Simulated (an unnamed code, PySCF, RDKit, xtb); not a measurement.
# CH4KNS: from the formula to a structure, part 2 of 2

Given the formula CH4KNS and nothing else, which arrangement of the atoms is the most stable in the gas at 600 K, and what are its properties?

xtb, the unnamed code and PySCF; isolated molecules. Earlier steps stand in the parts before.

## (11) c173a at CCSD(T)/def2-TZVP

The input, input.yaml:

```yaml
crystal:
  periodic: [false, false, false]
  atoms:
    - {symbol: C, position_ang: [0.189825, 0.736251, 3.354768]}
    - {symbol: K, position_ang: [-2.251151, 2.891528, 1.057942]}
    - {symbol: N, position_ang: [-0.587365, 1.291054, 2.516613]}
    - {symbol: S, position_ang: [-1.864095, 0.529888, -0.582578]}
    - {symbol: H, position_ang: [-3.010411, -0.162913, -0.380351]}
    - {symbol: H, position_ang: [-0.769859, 0.683491, 1.693773]}
    - {symbol: H, position_ang: [0.616934, -0.264791, 3.220422]}
    - {symbol: H, position_ang: [0.466689, 1.263301, 4.271947]}
basis:
  gaussian: {orbitals: def2-TZVP}
correlation: {method: ccsd_t, frozen_orbitals: {S: 5, C: 1, H: 0, "N": 1, K: 5}}
```

Started as:

```console
$ dft run input.yaml --threads 2 --pin off --max-ram 4350MiB --events-out events.jsonl --progress --plain --runs-dir runs
```

Log (excerpt; [...] marks lines left out):

```text
Warning: RAYON_NUM_THREADS=2 ignored (pool sized by the plan → 2); use --threads N
Functional definition: HF
  name "HF"
[...]
1134 factors; integrals over basis functions are off by at most 1.1e-3 eV
[...]
mean field -29698.64836129 eV, -1091.4051968106 hartree, gradient 2.9e-6 eV, S^2 0.000000; 0 other end points of the search recorded, 0 dependent functions left out
12 core orbitals not correlated: weight in the atoms' cores, before any rotation towards them, 1.000 or more for the frozen orbitals, at most 0.000 for the correlated occupied ones
reference -29698.64836129 eV, -1091.4051968106 hartree; 14, 14 occupied and 130, 130 virtual orbitals, 1134 factors
second order -19.34777282 eV of doubles, -0.00000000 eV of singles
cycle   1  -20.10509460 eV  change   -7.6e-1 eV  update   8.8e-2
[...]
cycle  10  -20.64839910 eV  change    2.3e-5 eV  update   2.1e-5
perturbative correction -0.74900509 eV, -0.0275254295 hartree
Total energy: -29720.04576549 eV, -1092.1915369112 hartree
```

Wall time 34 s (2 threads of Arm Neoverse V1, shared host); peak memory 1.2 GiB.

## (12) Free energies and the winner

Energies in kcal/mol from c592a; G adds the thermal terms to the CCSD(T)/def2-TZVP energy.

| label | SMILES | spin | B3LYP/6-31G* | HF/def2-TZVP | MP2/def2-TZVP | CCSD(T)/def2-TZVP | G | share at equilibrium | T1 |
| --- | --- | --- | --- | --- | --- | --- | --- | --- | --- |
| c592a | [CH2][NH][K][SH] ‡ | singlet | 0.0 | 0.0 | 0.0 | 0.0 | 0.0 | 48.6 % | 0.011 |
| c173a | [CH2][N]1[H][K]1[SH] ‡ | singlet | -0.2 | 0.8 | -0.3 | 0.0 | 0.1 | 43.4 % | 0.010 |
| c677ar | [CH2]1[NH2][K][S]1 ‡ | singlet | -7.9 | -2.3 | -11.4 | -8.4 | 2.2 | 8.0 % | 0.010 |

‡ marks the bonded skeleton alone, with all bonds drawn single: no Lewis structure was assigned that passes a check against the bond lengths.

Lowest found: c592a, `[CH2][NH][K][SH]` ‡, a singlet of point group C1. Bond lengths: C1–N3 1.279 Å, K2–N3 2.769 Å, K2–S4 2.883 Å, S4–H5 1.355 Å, C1–H6 1.096 Å, C1–H7 1.097 Å, N3–H8 1.024 Å. Angles: C1–N3–K2 108.4°, N3–K2–S4 93.6°, C1–N3–H8 111.4°, K2–N3–H8 140.2°, N3–C1–H6 118.8°, N3–C1–H7 123.3°, K2–S4–H5 103.5°, H6–C1–H7 118.0°.

```xyz
8

C     0.9915   -1.0884   -1.0981
K     2.3149   -0.9327    2.0275
N     1.3681   -0.0669   -0.4264
S     2.0222   -3.7222    1.3617
H     1.0523   -4.1487    2.2057
H     1.0789   -2.0809   -0.6417
H     0.5829   -1.0230   -2.1140
H     1.2376    0.7983   -0.9587
```

‡ marks the bonded skeleton alone, with all bonds drawn single: no Lewis structure was assigned that passes a check against the bond lengths.

## (13) Density, orbitals and dipole (PBE0/def2-TZVPD)

The input, input.yaml:

```yaml
crystal:
  periodic: [false, false, false]
  atoms:
    - {symbol: C, position_ang: [0.991542, -1.088377, -1.098059]}
    - {symbol: K, position_ang: [2.314882, -0.932681, 2.027461]}
    - {symbol: "N", position_ang: [1.368077, -0.066903, -0.426363]}
    - {symbol: S, position_ang: [2.022249, -3.722244, 1.361728]}
    - {symbol: H, position_ang: [1.052330, -4.148667, 2.205720]}
    - {symbol: H, position_ang: [1.078943, -2.080945, -0.641699]}
    - {symbol: H, position_ang: [0.582903, -1.022975, -2.114040]}
    - {symbol: H, position_ang: [1.237627, 0.798316, -0.958661]}
basis:
  gaussian:
    orbitals: def2-TZVPD
hamiltonian:
  xc: {name: PBE0}
output: {forces: true, orbitals: {seedname: orbitals}}
```

Started as:

```console
$ dft run input.yaml --threads 2 --pin off --max-ram 4350MiB --events-out events.jsonl --progress --plain --runs-dir runs
```

Log (excerpt; [...] marks lines left out):

```text
Warning: RAYON_NUM_THREADS=2 ignored (pool sized by the plan → 2); use --threads N
Functional definition: PBE0
  name "PBE0"
[...]
1247 factors; their error is unknown
[...]
mean field -29742.85866722 eV, -1093.0298955868 hartree, gradient 4.5e-5 eV, S^2 0.000000; 0 other end points of the search recorded, 0 dependent functions left out
[...]
reference -29742.85871376 eV, -1093.0298972969 hartree; 26, 26 occupied and 166, 166 virtual orbitals, 1247 factors
[...]
Atom 3 at     2.022249    -3.722244     1.361728 Å, force    -0.208986    -0.142534     0.131544 eV/Å
Atom 4 at     1.052330    -4.148667     2.205720 Å, force     0.203770     0.123302    -0.187576 eV/Å
Atom 5 at     1.078943    -2.080945    -0.641699 Å, force     0.009203    -0.000390     0.040491 eV/Å
Atom 6 at     0.582903    -1.022975    -2.114040 Å, force     0.040764     0.034139     0.093891 eV/Å
Atom 7 at     1.237627     0.798316    -0.958661 Å, force     0.013625    -0.184357     0.083029 eV/Å
Dipole moment:    -0.026149     1.958332     0.073940 e Å
```

Run time: 6.6 s. Hardware: 2 threads of Arm Neoverse V1, shared host.

## (14) Frequencies after a tight-binding relaxation (GFN2-xTB)

The input, start.xyz:

```xyz
8
c592a
C      0.991542    -1.088377    -1.098059
K      2.314882    -0.932681     2.027461
N      1.368077    -0.066903    -0.426363
S      2.022249    -3.722244     1.361728
H      1.052330    -4.148667     2.205720
H      1.078943    -2.080945    -0.641699
H      0.582903    -1.022975    -2.114040
H      1.237627     0.798316    -0.958661
```

Started as:

```console
$ xtb start.xyz --gfn 2 --ohess tight
```

Log (excerpt; [...] marks lines left out):

```text
[...]
         ::                     SUMMARY                     ::
         :::::::::::::::::::::::::::::::::::::::::::::::::::::
         :: total energy             -10.530869716643 Eh    ::
         :: gradient norm              0.000170645208 Eh/a0 ::
         :: HOMO-LUMO gap              0.829663330558 eV    ::
         ::.................................................::
         :: SCC energy               -10.642431900753 Eh    ::
         :: -> isotropic ES            0.074493205217 Eh    ::
         :: -> anisotropic ES         -0.004210626580 Eh    ::
         :: -> anisotropic XC          0.014110653372 Eh    ::
         :: -> dispersion             -0.003466992350 Eh    ::
         :: repulsion energy           0.111562184109 Eh    ::
         :: add. restraining           0.000000000000 Eh    ::
         :: total charge              -0.000000000001 e     ::
         :::::::::::::::::::::::::::::::::::::::::::::::::::::
[...]
          | TOTAL ENERGY              -10.530869716644 Eh   |
          | TOTAL ENTHALPY            -10.474811358653 Eh   |
          | TOTAL FREE ENERGY         -10.518999006572 Eh   |
          | GRADIENT NORM               0.000170642481 Eh/α |
[...]
```

## (15) Electronic excitations (TD-CAM-B3LYP/def2-SVPD)

An in-house driver calls PySCF's response routines at TD-CAM-B3LYP/def2-SVPD; it has no typed input.

Log:

```text
coarse grid: 8664 points
cycle   1  E = -1093.0137386503  dE = -7.899e-02  |g| = 4.811e-01  |ddm| = 3.217e+00
cycle   2  E = -1093.0115386616  dE =  2.200e-03  |g| = 5.588e-01  |ddm| = 1.381e+00
cycle   3  E = -1093.0900628326  dE = -7.852e-02  |g| = 7.729e-02  |ddm| = 6.372e-01
cycle   4  E = -1093.0913308703  dE = -1.268e-03  |g| = 3.209e-02  |ddm| = 1.193e-01
cycle   5  E = -1093.0915773439  dE = -2.465e-04  |g| = 3.699e-03  |ddm| = 3.826e-02
cycle   6  E = -1093.0915827300  dE = -5.386e-06  |g| = 1.003e-03  |ddm| = 8.417e-03
final grid: 68112 points
cycle   7  E = -1093.1305979459  dE = -1.566e-05  |g| = 1.631e-03  |ddm| = 2.614e-02
cycle   8  E = -1093.1305981898  dE = -2.439e-07  |g| = 1.513e-03  |ddm| = 4.859e-03
cycle   9  E = -1093.1305986872  dE = -4.974e-07  |g| = 3.275e-04  |ddm| = 1.821e-03
cycle  10  E = -1093.1305987100  dE = -2.283e-08  |g| = 1.639e-04  |ddm| = 4.925e-04
cycle  11  E = -1093.1305987172  dE = -7.115e-09  |g| = 1.524e-05  |ddm| = 2.068e-04
cycle  12  E = -1093.1305987174  dE = -2.256e-10  |g| = 5.926e-06  |ddm| = 5.160e-05
converged SCF energy = -1093.1305987174

Static polarisability (au): isotropic 70.579, principal 55.090 74.430 82.219

Singlet excitations
state   eV       nm        f      main configurations
  1   3.3244    373.0   0.01876   H->L 0.85
  2   3.5220    352.0   0.00121   H->L+1 0.94
  3   3.5935    345.0   0.08239   H-1->L 0.85
  4   3.8429    322.6   0.00084   H-1->L+1 0.97
  5   4.3592    284.4   0.00917   H->L+3 0.76, H->L+2 0.10
  6   4.4345    279.6   0.05278   H->L+4 0.79
  7   4.5118    274.8   0.00454   H->L+2 0.74, H->L+3 0.10, H-1->L+3 0.08
  8   4.5416    273.0   0.02778   H-1->L+3 0.69, H-1->L+4 0.10

Triplet excitations (Tamm-Dancoff, eV): 3.2569 3.4120 3.4746
```

The roots found:

| excited state | energy (eV) | strength |
| --- | --- | --- |
| 1 | 3.324 | 0.0188 |
| 2 | 3.522 | 0.0012 |
| 3 | 3.594 | 0.0824 |
| 4 | 3.843 | 0.0008 |
| 5 | 4.359 | 0.0092 |
| 6 | 4.434 | 0.0528 |
| 7 | 4.512 | 0.0045 |
| 8 | 4.542 | 0.0278 |

## (16) NMR shieldings (GIAO PBE0/pcSseg-1)

An in-house driver calls PySCF's response routines at GIAO PBE0/pcSseg-1; it has no typed input.

Log:

```text
coarse grid: 8664 points
cycle   1  E = -1092.8043867398  dE = -3.324e-02  |g| = 4.781e-01  |ddm| = 2.328e+00
cycle   2  E = -1092.7455300733  dE =  5.886e-02  |g| = 6.949e-01  |ddm| = 1.596e+00
cycle   3  E = -1092.8771571837  dE = -1.316e-01  |g| = 9.316e-02  |ddm| = 8.937e-01
cycle   4  E = -1092.8785816044  dE = -1.424e-03  |g| = 5.463e-02  |ddm| = 1.056e-01
cycle   5  E = -1092.8792540044  dE = -6.724e-04  |g| = 6.315e-03  |ddm| = 4.850e-02
cycle   6  E = -1092.8792630787  dE = -9.074e-06  |g| = 2.284e-03  |ddm| = 9.535e-03
final grid: 68112 points
cycle   7  E = -1092.8874811048  dE = -2.028e-05  |g| = 3.893e-03  |ddm| = 1.444e-02
cycle   8  E = -1092.8874803913  dE =  7.135e-07  |g| = 4.086e-03  |ddm| = 6.357e-03
cycle   9  E = -1092.8874837589  dE = -3.368e-06  |g| = 1.105e-03  |ddm| = 3.742e-03
cycle  10  E = -1092.8874840108  dE = -2.519e-07  |g| = 2.801e-04  |ddm| = 7.893e-04
cycle  11  E = -1092.8874840284  dE = -1.766e-08  |g| = 3.721e-05  |ddm| = 2.208e-04
cycle  12  E = -1092.8874840287  dE = -3.010e-10  |g| = 1.239e-05  |ddm| = 5.752e-05
converged SCF energy = -1092.8874840287

GIAO shielding tensors (ppm)
atom      isotropic    diamagn.    paramagn.     s11        s22        s33       span
  0 C       -6.149     253.521    -259.670   -117.286    -38.929    137.769    255.054
  1 K     1196.231    1327.860    -131.629   1136.539   1173.646   1278.507    141.968
  2 N      -82.711     318.099    -400.810   -380.994   -107.968    240.829    621.824
  3 S      802.871    1057.436    -254.565    753.688    763.229    891.695    138.006
  4 H       33.157      30.618       2.539     27.368     28.548     43.555     16.187
  5 H       21.017      27.051      -6.035     16.364     20.383     26.302      9.938
  6 H       22.978      29.240      -6.261     20.876     22.716     25.343      4.467
  7 H       21.325      31.288      -9.963     15.356     23.809     24.809      9.453
```

Isotropic shieldings (absolute, not shifts):

| atoms | shielding (ppm) |
| --- | --- |
| C1 | -6.1 |
| K2 | 1196.2 |
| N3 | -82.7 |
| S4 | 802.9 |
| H5 | 33.16 |
| H6 | 21.02 |
| H7 | 22.98 |
| H8 | 21.32 |

## (17) The cation at the same geometry (PBE0/def2-TZVPD)

Changes to input.yaml since step 13:

```diff
@@ -5,3 +5,3 @@
     - {symbol: K, position_ang: [2.314882, -0.932681, 2.027461]}
-    - {symbol: "N", position_ang: [1.368077, -0.066903, -0.426363]}
+    - {symbol: N, position_ang: [1.368077, -0.066903, -0.426363]}
     - {symbol: S, position_ang: [2.022249, -3.722244, 1.361728]}
@@ -14,4 +14,7 @@
     orbitals: def2-TZVPD
+total_charge: 1
+magnetization:
+  spin_polarized: true
+  initial_magnetization: 1
 hamiltonian:
-  xc: {name: PBE0}
-output: {forces: true, orbitals: {seedname: orbitals}}
+  xc: pbe0
```

Started as:

```console
$ dft run input.yaml --threads 2 --pin off --max-ram 4350MiB --events-out events.jsonl --progress --plain --runs-dir runs
```

Log (excerpt; [...] marks lines left out):

```text
Warning: RAYON_NUM_THREADS=2 ignored (pool sized by the plan → 2); use --threads N
[... 2 set-up lines as earlier in the session ...]
[...]
1247 factors; their error is unknown
[...]
mean field -29736.00520810 eV, -1092.7780356093 hartree, gradient 6.7e-6 eV, S^2 0.755454; 2 other end points of the search recorded, 0 dependent functions left out
reference -29736.00525757 eV, -1092.7780374273 hartree; 26, 25 occupied and 166, 167 virtual orbitals, 1247 factors
Total energy: -29736.00525757 eV, -1092.7780374273 hartree
```

Wall time 23 s (2 threads of Arm Neoverse V1, shared host); peak memory 0.85 GiB.

Difference from the parent: 6.85 eV.

## (18) The anion at the same geometry (PBE0/def2-TZVPD)

Changes to input.yaml since step 17:

```diff
@@ -14,3 +14,2 @@
     orbitals: def2-TZVPD
-total_charge: 1
 magnetization:
@@ -18,3 +17,6 @@
   initial_magnetization: 1
+total_charge: -1
 hamiltonian:
   xc: pbe0
+scf:
+  lower_state_search: "off"
```

Started as:

```console
$ dft run input.yaml --threads 2 --pin off --max-ram 4350MiB --events-out events.jsonl --progress --plain --runs-dir runs
```

Log (excerpt; [...] marks lines left out):

```text
Warning: RAYON_NUM_THREADS=2 ignored (pool sized by the plan → 2); use --threads N
[... 2 set-up lines as earlier in the session ...]
[...]
1247 factors; their error is unknown
[...]
mean field -29743.12943751 eV, -1093.0398462112 hartree, gradient 3.8e-6 eV, S^2 0.750052; 0 other end points of the search recorded, 0 dependent functions left out
reference -29743.12948858 eV, -1093.0398480881 hartree; 27, 26 occupied and 165, 166 virtual orbitals, 1247 factors
Total energy: -29743.12948858 eV, -1093.0398480881 hartree
Checks for a lower state left out: stability, starts, cluster_reference, orbital_swaps, neighbouring_geometries, increment
```

It took 8.7 s on 2 threads of Arm Neoverse V1, shared host; peak memory 0.53 GiB.

Parent less the species with the added electron: 0.27 eV.

## (19) The triplet at the same geometry (PBE0/def2-TZVPD)

Changes to input.yaml since step 18:

```diff
@@ -5,3 +5,3 @@
     - {symbol: K, position_ang: [2.314882, -0.932681, 2.027461]}
-    - {symbol: N, position_ang: [1.368077, -0.066903, -0.426363]}
+    - {symbol: "N", position_ang: [1.368077, -0.066903, -0.426363]}
     - {symbol: S, position_ang: [2.022249, -3.722244, 1.361728]}
@@ -16,7 +16,4 @@
   spin_polarized: true
-  initial_magnetization: 1
-total_charge: -1
+  initial_magnetization: 2
 hamiltonian:
   xc: pbe0
-scf:
-  lower_state_search: "off"
```

Started as:

```console
$ dft run input.yaml --threads 2 --pin off --max-ram 4350MiB --events-out events.jsonl --progress --plain --runs-dir runs
```

Log (excerpt; [...] marks lines left out):

```text
Warning: RAYON_NUM_THREADS=2 ignored (pool sized by the plan → 2); use --threads N
[... 2 set-up lines as earlier in the session ...]
[...]
1247 factors; their error is unknown
[...]
mean field -29739.43288599 eV, -1092.9040004484 hartree, gradient 3.3e-6 eV, S^2 2.005722; 9 other end points of the search recorded, 0 dependent functions left out
reference -29739.43294542 eV, -1092.9040026325 hartree; 27, 25 occupied and 165, 167 virtual orbitals, 1247 factors
Total energy: -29739.43294542 eV, -1092.9040026325 hartree
```

Run time: 50 s. Hardware: 2 threads of Arm Neoverse V1, shared host; peak memory 0.87 GiB.

It lies 3.43 eV above the singlet.

## (20) What came out

The summary covers parts 1 to 2.

```
                                               quantity                                                                                 value
                                 lowest structure found                                                       [CH2][NH][K][SH] ‡, singlet, C1
                                          next finalist                             [CH2][N]1[H][K]1[SH] ‡, singlet, 0.1 kcal/mol higher in G
              share at equilibrium, among the finalists                                                                                48.6 %
                                                 funnel  110 starts, 62 minima at GFN2-xTB, 20 screening runs, 1 rescued, 6 relaxed, 3 ranked
harmonic wavenumbers, lowest and highest (B3LYP/6-31G*)                                                                      67 and 3435 cm⁻¹
                    rotational constants, same geometry                                                         0.1258, 0.06866, 0.04477 cm⁻¹
                        dipole moment (PBE0/def2-TZVPD)                                                                                9.41 D
                          HOMO energy (PBE0/def2-TZVPD)                                                                              -4.68 eV
                          LUMO energy (PBE0/def2-TZVPD)                                                                              -1.14 eV
                        HOMO–LUMO gap (PBE0/def2-TZVPD)                                                                               3.54 eV
             lowest excitation (TD-CAM-B3LYP/def2-SVPD)                                                                   3.32 eV (f = 0.019)
           strongest of the states computed, same level                                                                   3.59 eV (f = 0.082)
    lowest triplet excitation, same level, Tamm-Dancoff                                                                               3.26 eV
                             vertical ionisation energy                                                                               6.85 eV
                             vertical electron affinity                                                                               0.27 eV
                          vertical triplet less singlet                                                                              +3.43 eV
```

The search ends on `[CH2][NH][K][SH]` ‡. The next finalist is drawn with the same bonds, or is the same ion pair with the metal elsewhere. At 0.1 kcal/mol the two aren't resolved. The thermal terms turn the order: in electronic energy alone `[CH2]1[NH2][K][S]1` ‡ is lowest. B3LYP/6-31G*, HF/def2-TZVP and MP2/def2-TZVP favour the singlet [CH2]1[NH2][K][S]1 ‡. 2 minima inside the window were never screened. The search is not exhaustive (a finite list of starts, one conformer a finalist), so a lower isomer can't be ruled out. Patterns outside the rules of the enumeration were met only by chance. Bonds to the alkali or alkaline-earth atom are largely ionic, and its place along soft bends is ill-defined.

‡ marks the bonded skeleton alone, with all bonds drawn single: no Lewis structure was assigned that passes a check against the bond lengths.
